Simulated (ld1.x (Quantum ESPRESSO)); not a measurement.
# A TM potential for molybdenum, from input to tests, part 2 of 2

Do these settings give a usable potential? It is generated, then checked for transferability, scattering, ghosts and hardness.

ld1.x (Quantum ESPRESSO) 7.5; PBE, scalar-relativistic. The steps go on from the part before.

### 3 Testing the new file in other configurations

Contents of Mo.test.in:

```
 &input
   title='Mo', zed=42., rel=1, dft='PBE', iswitch=2,
   config='[Kr] 4d5 5s1 5p0'
 /
 &test
   file_pseudo='Mo.UPF', nconf=8,
   configts(1)='4p6 4d5 5s1 5p0',
   configts(2)='4p6 4d5 5s0 5p0',
   configts(3)='4p6 4d4 5s0 5p0',
   configts(4)='4p6 4d3 5s0 5p0',
   configts(5)='4p6 4d5.5 5s0.5 5p0',
   configts(6)='4p5 4d5 5s1 5p0',
   configts(7)='4p6 4d4 5s1 5p1',
   configts(8)='4p6 4d5 5s0.5 5p0'
 /
```

The run is started by

```sh
$ ld1.x < Mo.test.in > Mo.test.out
```

Mo.test.out, the pseudopotential blocks, each with the warnings that came before it:

```text
     ---------------------- Testing the pseudopotential ----------------------

     Mo
     scalar relativistic calculation

     atomic number is 42.00   valence charge is 12.00
     dft =PBE   lsd =0 sic =0 latt =0  beta=0.20 tr2=1.0E-14
     mesh =1229 r(mesh) = 100.71859 xmin = -7.00 dx = 0.01250

     n l     nl             e AE (Ry)        e PS (Ry)    De AE-PS (Ry)
     2 1     4P   1( 6.00)       -2.82861       -2.82863        0.00002
     3 2     4D   1( 5.00)       -0.27582       -0.27582        0.00000
     1 0     5S   1( 1.00)       -0.30034       -0.30034       -0.00000
     3 1     5P   1( 0.00)       -0.07669       -0.07498       -0.00171

     eps = 5.8E-15  iter = 15

     Etot =   -8097.243804 Ry,   -4048.621902 Ha, -110168.614337 eV
     Etotps =   -95.902491 Ry,     -47.951246 Ha,   -1304.819869 eV

     Ekin =      39.435149 Ry,      19.717575 Ha,     536.542537 eV
     Encl =    -200.264725 Ry,    -100.132362 Ha,   -2724.740391 eV
     Ehrt =      77.567427 Ry,      38.783714 Ha,    1055.358609 eV
     Ecxc =     -16.097599 Ry,      -8.048799 Ha,    -219.018991 eV
     (Ecc =      -2.374098 Ry,      -1.187049 Ha,     -32.301247 eV)
     Epseu=       3.457256 Ry,       1.728628 Ha,      47.038367 eV

     ---------------------- End of pseudopotential test ----------------------

     ---------------------- Testing the pseudopotential ----------------------

     Mo
     scalar relativistic calculation

     atomic number is 42.00   valence charge is 12.00
     dft =PBE   lsd =0 sic =0 latt =0  beta=0.20 tr2=1.0E-14
     mesh =1229 r(mesh) = 100.71859 xmin = -7.00 dx = 0.01250

     n l     nl             e AE (Ry)        e PS (Ry)    De AE-PS (Ry)
     2 1     4P   1( 6.00)       -3.32867       -3.32507       -0.00359
     3 2     4D   1( 5.00)       -0.76541       -0.76491       -0.00050
     1 0     5S   1( 0.00)       -0.72238       -0.72387        0.00150
     3 1     5P   1( 0.00)       -0.43422       -0.43132       -0.00289

     eps = 2.1E-15  iter = 10

     Etot =   -8096.737397 Ry,   -4048.368698 Ha, -110161.724320 eV
     Etotps =   -95.395368 Ry,     -47.697684 Ha,   -1297.920103 eV
     dEtot_ae =       0.506407 Ry
     dEtot_ps =       0.507123 Ry,   Delta E=      -0.000717 Ry

     Ekin =      40.018524 Ry,      20.009262 Ha,     544.479756 eV
     Encl =    -194.518128 Ry,     -97.259064 Ha,   -2646.553954 eV
     Ehrt =      71.850755 Ry,      35.925377 Ha,     977.579319 eV
     Ecxc =     -15.844341 Ry,      -7.922171 Ha,    -215.573245 eV
     (Ecc =      -2.374098 Ry,      -1.187049 Ha,     -32.301247 eV)
     Epseu=       3.097822 Ry,       1.548911 Ha,      42.148021 eV

     ---------------------- End of pseudopotential test ----------------------

     ---------------------- Testing the pseudopotential ----------------------

     Mo
     scalar relativistic calculation

     atomic number is 42.00   valence charge is 12.00
     dft =PBE   lsd =0 sic =0 latt =0  beta=0.20 tr2=1.0E-14
     mesh =1229 r(mesh) = 100.71859 xmin = -7.00 dx = 0.01250

     n l     nl             e AE (Ry)        e PS (Ry)    De AE-PS (Ry)
     2 1     4P   1( 6.00)       -4.17108       -4.17022       -0.00086
     3 2     4D   1( 4.00)       -1.53074       -1.53113        0.00039
     1 0     5S   1( 0.00)       -1.30116       -1.30273        0.00156
     3 1     5P   1( 0.00)       -0.93263       -0.92882       -0.00381

     eps = 4.9E-16  iter = 12

     Etot =   -8095.600994 Ry,   -4047.800497 Ha, -110146.262764 eV
     Etotps =   -94.259050 Ry,     -47.129525 Ha,   -1282.459706 eV
     dEtot_ae =       1.642810 Ry
     dEtot_ps =       1.643442 Ry,   Delta E=      -0.000631 Ry

     Ekin =      38.535985 Ry,      19.267993 Ha,     524.308792 eV
     Encl =    -183.963418 Ry,     -91.981709 Ha,   -2502.949806 eV
     Ehrt =      63.136850 Ry,      31.568425 Ha,     859.020601 eV
     Ecxc =     -15.123626 Ry,      -7.561813 Ha,    -205.767418 eV
     (Ecc =      -2.374098 Ry,      -1.187049 Ha,     -32.301247 eV)
     Epseu=       3.155159 Ry,       1.577579 Ha,      42.928125 eV

     ---------------------- End of pseudopotential test ----------------------

     Warning: n=1, l=0 expected 0 nodes, found 1
     ---------------------- Testing the pseudopotential ----------------------

     Mo
     scalar relativistic calculation

     atomic number is 42.00   valence charge is 12.00
     dft =PBE   lsd =0 sic =0 latt =0  beta=0.20 tr2=1.0E-14
     mesh =1229 r(mesh) = 100.71859 xmin = -7.00 dx = 0.01250

     n l     nl             e AE (Ry)        e PS (Ry)    De AE-PS (Ry)
     2 1     4P   1( 6.00)       -5.14642       -5.14837        0.00194
     3 2     4D   1( 3.00)       -2.41857       -2.41874        0.00017
     1 0     5S   1( 0.00)       -1.96231       -1.96231        0.00000
     3 1     5P   1( 0.00)       -1.51918       -1.51663       -0.00255

     eps = 8.2E-15  iter = 11

     Etot =   -8093.635334 Ry,   -4046.817667 Ha, -110119.518600 eV
     Etotps =   -92.292845 Ry,     -46.146423 Ha,   -1255.708131 eV
     dEtot_ae =       3.608470 Ry
     dEtot_ps =       3.609646 Ry,   Delta E=      -0.001176 Ry

     Ekin =      36.257152 Ry,      18.128576 Ha,     493.303679 eV
     Encl =    -171.488863 Ry,     -85.744432 Ha,   -2333.224850 eV
     Ehrt =      53.924969 Ry,      26.962484 Ha,     733.686579 eV
     Ecxc =     -14.229769 Ry,      -7.114884 Ha,    -193.605864 eV
     (Ecc =      -2.374098 Ry,      -1.187049 Ha,     -32.301247 eV)
     Epseu=       3.243666 Ry,       1.621833 Ha,      44.132325 eV

     ---------------------- End of pseudopotential test ----------------------

     ---------------------- Testing the pseudopotential ----------------------

     Mo
     scalar relativistic calculation

     atomic number is 42.00   valence charge is 12.00
     dft =PBE   lsd =0 sic =0 latt =0  beta=0.20 tr2=1.0E-14
     mesh =1229 r(mesh) = 100.71859 xmin = -7.00 dx = 0.01250

     n l     nl             e AE (Ry)        e PS (Ry)    De AE-PS (Ry)
     2 1     4P   1( 6.00)       -2.74791       -2.74540       -0.00251
     3 2     4D   1( 5.50)       -0.21805       -0.21759       -0.00046
     1 0     5S   1( 0.50)       -0.27516       -0.27596        0.00079
     3 1     5P   1( 0.00)       -0.06482       -0.06344       -0.00138

     eps = 1.0E-15  iter = 12

     Etot =   -8097.223237 Ry,   -4048.611618 Ha, -110168.334509 eV
     Etotps =   -95.881525 Ry,     -47.940763 Ha,   -1304.534609 eV
     dEtot_ae =       0.020567 Ry
     dEtot_ps =       0.020966 Ry,   Delta E=      -0.000399 Ry

     Ekin =      40.107648 Ry,      20.053824 Ha,     545.692351 eV
     Encl =    -201.442864 Ry,    -100.721432 Ha,   -2740.769789 eV
     Ehrt =      78.422556 Ry,      39.211278 Ha,    1066.993236 eV
     Ecxc =     -16.221816 Ry,      -8.110908 Ha,    -220.709057 eV
     (Ecc =      -2.374098 Ry,      -1.187049 Ha,     -32.301247 eV)
     Epseu=       3.252951 Ry,       1.626475 Ha,      44.258650 eV

     ---------------------- End of pseudopotential test ----------------------

     ---------------------- Testing the pseudopotential ----------------------

     Mo
     scalar relativistic calculation

     atomic number is 42.00   valence charge is 12.00
     dft =PBE   lsd =0 sic =0 latt =0  beta=0.20 tr2=1.0E-14
     mesh =1229 r(mesh) = 100.71859 xmin = -7.00 dx = 0.01250

     n l     nl             e AE (Ry)        e PS (Ry)    De AE-PS (Ry)
     2 1     4P   1( 5.00)       -3.67238       -3.68953        0.01714  !
     3 2     4D   1( 5.00)       -1.01033       -1.01447        0.00414
     1 0     5S   1( 1.00)       -0.82307       -0.81861       -0.00446
     3 1     5P   1( 0.00)       -0.50063       -0.49832       -0.00230

     eps = 8.4E-15  iter = 14

     Etot =   -8094.012300 Ry,   -4047.006150 Ha, -110124.647487 eV
     Etotps =   -92.661342 Ry,     -46.330671 Ha,   -1260.721790 eV
     dEtot_ae =       3.231504 Ry
     dEtot_ps =       3.241149 Ry,   Delta E=      -0.009645 Ry

     Ekin =      39.550986 Ry,      19.775493 Ha,     538.118579 eV
     Encl =    -188.624822 Ry,     -94.312411 Ha,   -2566.371443 eV
     Ehrt =      68.427775 Ry,      34.213887 Ha,     931.007306 eV
     Ecxc =     -15.250306 Ry,      -7.625153 Ha,    -207.490985 eV
     (Ecc =      -2.374098 Ry,      -1.187049 Ha,     -32.301247 eV)
     Epseu=       3.235025 Ry,       1.617512 Ha,      44.014753 eV

     ---------------------- End of pseudopotential test ----------------------

     ---------------------- Testing the pseudopotential ----------------------

     Mo
     scalar relativistic calculation

     atomic number is 42.00   valence charge is 12.00
     dft =PBE   lsd =0 sic =0 latt =0  beta=0.20 tr2=1.0E-14
     mesh =1229 r(mesh) = 100.71859 xmin = -7.00 dx = 0.01250

     n l     nl             e AE (Ry)        e PS (Ry)    De AE-PS (Ry)
     2 1     4P   1( 6.00)       -3.12199       -3.12638        0.00439
     3 2     4D   1( 4.00)       -0.50858       -0.51131        0.00273
     1 0     5S   1( 1.00)       -0.42105       -0.42140        0.00036
     3 1     5P   1( 1.00)       -0.15369       -0.15234       -0.00135

     eps = 1.3E-15  iter = 18

     Etot =   -8096.968939 Ry,   -4048.484469 Ha, -110164.874606 eV
     Etotps =   -95.624819 Ry,     -47.812410 Ha,   -1301.041947 eV
     dEtot_ae =       0.274865 Ry
     dEtot_ps =       0.277672 Ry,   Delta E=      -0.002807 Ry

     Ekin =      38.347601 Ry,      19.173801 Ha,     521.745698 eV
     Encl =    -196.335691 Ry,     -98.167845 Ha,   -2671.283156 eV
     Ehrt =      74.456354 Ry,      37.228177 Ha,    1013.030300 eV
     Ecxc =     -15.715908 Ry,      -7.857954 Ha,    -213.825821 eV
     (Ecc =      -2.374098 Ry,      -1.187049 Ha,     -32.301247 eV)
     Epseu=       3.622824 Ry,       1.811412 Ha,      49.291032 eV

     ---------------------- End of pseudopotential test ----------------------

     ---------------------- Testing the pseudopotential ----------------------

     Mo
     scalar relativistic calculation

     atomic number is 42.00   valence charge is 12.00
     dft =PBE   lsd =0 sic =0 latt =0  beta=0.20 tr2=1.0E-14
     mesh =1229 r(mesh) = 100.71859 xmin = -7.00 dx = 0.01250

     n l     nl             e AE (Ry)        e PS (Ry)    De AE-PS (Ry)
     2 1     4P   1( 6.00)       -3.06652       -3.06480       -0.00172
     3 2     4D   1( 5.00)       -0.51001       -0.50969       -0.00032
     1 0     5S   1( 0.50)       -0.50411       -0.50465        0.00055
     3 1     5P   1( 0.00)       -0.24675       -0.24433       -0.00242

     eps = 3.8E-15  iter = 11

     Etot =   -8097.043394 Ry,   -4048.521697 Ha, -110165.887629 eV
     Etotps =   -95.701918 Ry,     -47.850959 Ha,   -1302.090927 eV
     dEtot_ae =       0.200409 Ry
     dEtot_ps =       0.200574 Ry,   Delta E=      -0.000164 Ry

     Ekin =      39.717762 Ry,      19.858881 Ha,     540.387684 eV
     Encl =    -197.532344 Ry,     -98.766172 Ha,   -2687.564454 eV
     Ehrt =      74.786257 Ry,      37.393129 Ha,    1017.518865 eV
     Ecxc =     -15.974957 Ry,      -7.987478 Ha,    -217.350360 eV
     (Ecc =      -2.374098 Ry,      -1.187049 Ha,     -32.301247 eV)
     Epseu=       3.301363 Ry,       1.650682 Ha,      44.917337 eV

     ---------------------- End of pseudopotential test ----------------------
```

Energies count from the reference configuration 4p6 4d5 5s1 5p0; the error is all-electron less pseudo. A star marks tests that logged a warning.

```csv
valence configuration,charge,ΔE all-electron (eV),error AE − PS (meV)
4p6 4d5 5s0 5p0,+1,6.890,-9.8
4p6 4d4 5s0 5p0,+2,22.352,-8.6
4p6 4d3 5s0 5p0 *,+3,49.096,-16
4p6 4d5.5 5s0.5 5p0,0,0.280,-5.4
4p5 4d5 5s1 5p0,+1,43.967,-131
4p6 4d4 5s1 5p1,0,3.740,-38
4p6 4d5 5s0.5 5p0,+0.5,2.727,-2.2
```

### 4 Scattering by logarithmic derivatives

Taken from the files of the generation run. The phase is arctan(r·u′/u) with u = r·R, unwrapped, with energies in Ry. A pole is an energy at which the radial function vanishes at the test radius. The pseudo phase is shifted by a multiple of π to meet the all-electron one at the reference energy. Levels narrower than the energy grid can be missing from the poles. The last column is the largest difference on the grid between −1 and +1 Ry.

| channel | radius (bohr) | reference (Ry) | poles AE | poles PS | window around the reference with phases within 0.05 rad (Ry) | largest difference near zero (rad) |
| --- | --- | --- | --- | --- | --- | --- |
| s | 2.63 | -0.30 | -4.69, 2.68 | -3.73, 2.16 | -3.6 to 2.1 | 0.026 |
| p | 2.63 | -2.83 | -2.73, 3.92 | -2.73, 3.70 | the whole range | 0.033 |
| d | 2.63 | -0.28 | 0.24 | 0.25 | below 1.9 | 0.011 |

Phases (rad) along the scan:

| E (Ry) | p AE | p PS | s AE | s PS |
| --- | --- | --- | --- | --- |
| -5.00 | 1.382 | 1.383 | 1.331 | 1.379 |
| -4.48 | 1.366 | 1.367 | -1.722 | 1.362 |
| -3.96 | 1.342 | 1.343 | -1.768 | 1.323 |
| -3.44 | 1.290 | 1.291 | -1.794 | -1.786 |
| -2.92 | 0.038 | 0.042 | -1.822 | -1.824 |
| -2.40 | -1.734 | -1.733 | -1.859 | -1.863 |
| -1.88 | -1.804 | -1.802 | -1.914 | -1.918 |
| -1.36 | -1.860 | -1.857 | -2.004 | -2.009 |
| -0.84 | -1.932 | -1.927 | -2.185 | -2.188 |
| -0.32 | -2.050 | -2.042 | -2.663 | -2.663 |
| 0.20 | -2.301 | -2.283 | -3.706 | -3.720 |
| 0.72 | -2.974 | -2.941 | -4.292 | -4.315 |
| 1.24 | -3.934 | -3.929 | -4.505 | -4.535 |
| 1.76 | -4.346 | -4.354 | -4.610 | -4.649 |
| 2.28 | -4.514 | -4.525 | -4.675 | -4.730 |
| 2.80 | -4.605 | -4.617 | -4.722 | -4.810 |
| 3.32 | -4.663 | -4.678 | -4.762 | -4.927 |
| 3.84 | -4.707 | -4.724 | -4.800 | -5.264 |
| 4.36 | -4.743 | -4.766 | -4.841 | -6.982 |
| 4.88 | -4.777 | -4.808 | -4.891 | -7.581 |

### 5 Plane-wave convergence, by spherical Bessel functions

This step uses the generator's waves and projectors in a separate script. Basis: spherical Bessel functions vanishing at 20 bohr, q² up to the cutoff; potential fixed at the reference.

All-electron valence levels (Ry): 5s -0.3003, 4p -2.8286, 5p -0.0767, 4d -0.2758. The lowest levels of each channel (Ry) by cutoff; the last column sums, over occupied levels, occupation times the distance from the level at 400 Ry. A positive value at high cutoff is not a bound level.

| cutoff (Ry) | s #1 | s #2 | p #1 | p #2 | d #1 | f #1 | Σ f·Δε (mRy) |
| --- | --- | --- | --- | --- | --- | --- | --- |
| 8 | -2.1045 | -0.2954 | -2.2105 | -0.0475 | 0.0089 | 0.1049 | 5137.3 |
| 12 | -3.2432 | -0.2994 | -2.6390 | -0.0637 | -0.0890 | 0.1049 | 2072.9 |
| 18 | -3.6948 | -0.3000 | -2.7910 | -0.0726 | -0.2205 | 0.1049 | 502.6 |
| 25 | -3.7433 | -0.3002 | -2.7992 | -0.0740 | -0.2647 | 0.1049 | 232.2 |
| 35 | -3.7461 | -0.3003 | -2.8117 | -0.0742 | -0.2756 | 0.1049 | 102.5 |
| 50 | -3.7465 | -0.3003 | -2.8261 | -0.0748 | -0.2758 | 0.1049 | 15.3 |
| 55 | -3.7466 | -0.3003 | -2.8273 | -0.0749 | -0.2758 | 0.1049 | 8.3 |
| 60 | -3.7467 | -0.3003 | -2.8277 | -0.0749 | -0.2758 | 0.1049 | 5.8 |
| 80 | -3.7468 | -0.3003 | -2.8280 | -0.0749 | -0.2758 | 0.1049 | 4.0 |
| 100 | -3.7468 | -0.3003 | -2.8285 | -0.0749 | -0.2758 | 0.1049 | 0.7 |
| 120 | -3.7468 | -0.3003 | -2.8286 | -0.0749 | -0.2758 | 0.1049 | 0.2 |
| 400 | -3.7468 | -0.3003 | -2.8286 | -0.0749 | -0.2758 | 0.1049 | 0.0 |

The sum stays within 10 mRy from 55 Ry and within 1 mRy from 100 Ry. The sum leaves out empty levels, which can need more. Ghost test: ghost state, bound below the all-electron valence or empty levels of the same l: s at -51.0 eV.

### 6 Results

This closing draws on all 2 parts.

| quantity | value |
| --- | --- |
| cutoffs for 10 and 1 mRy, occupied levels | 55 Ry and 100 Ry |
| bound ghosts | s at -50.98 eV |
| largest test error (AE − PS) | -131 meV, for 4p5 4d5 5s1 5p0 |
| largest phase difference near zero energy, channels read | 0.033 rad |

In words: A bound ghost (s) makes it unfit for use: electrons can fall into a state that the atom doesn't have. The worst unpolarised test, 4p5 4d5 5s1 5p0, is off by 131 meV on 44.0 eV; by total energies transferability rates as fair for so large an energy. By its cutoff, 55 Ry for the looser tolerance, it is of middling hardness. The slowest occupied level is 4p: taken alone it needs 60 Ry to come within 1 mRy, against 35 Ry for 4d. Near zero energy the largest phase difference among the channels read is 0.03 rad, in the p channel. These are tests on the free atom; a crystal test is still owed.

Run time: the calculation behind this took 1.6 s (wall time) on one thread of Arm Neoverse V1. The machine was shared with other jobs, which can slow a run.
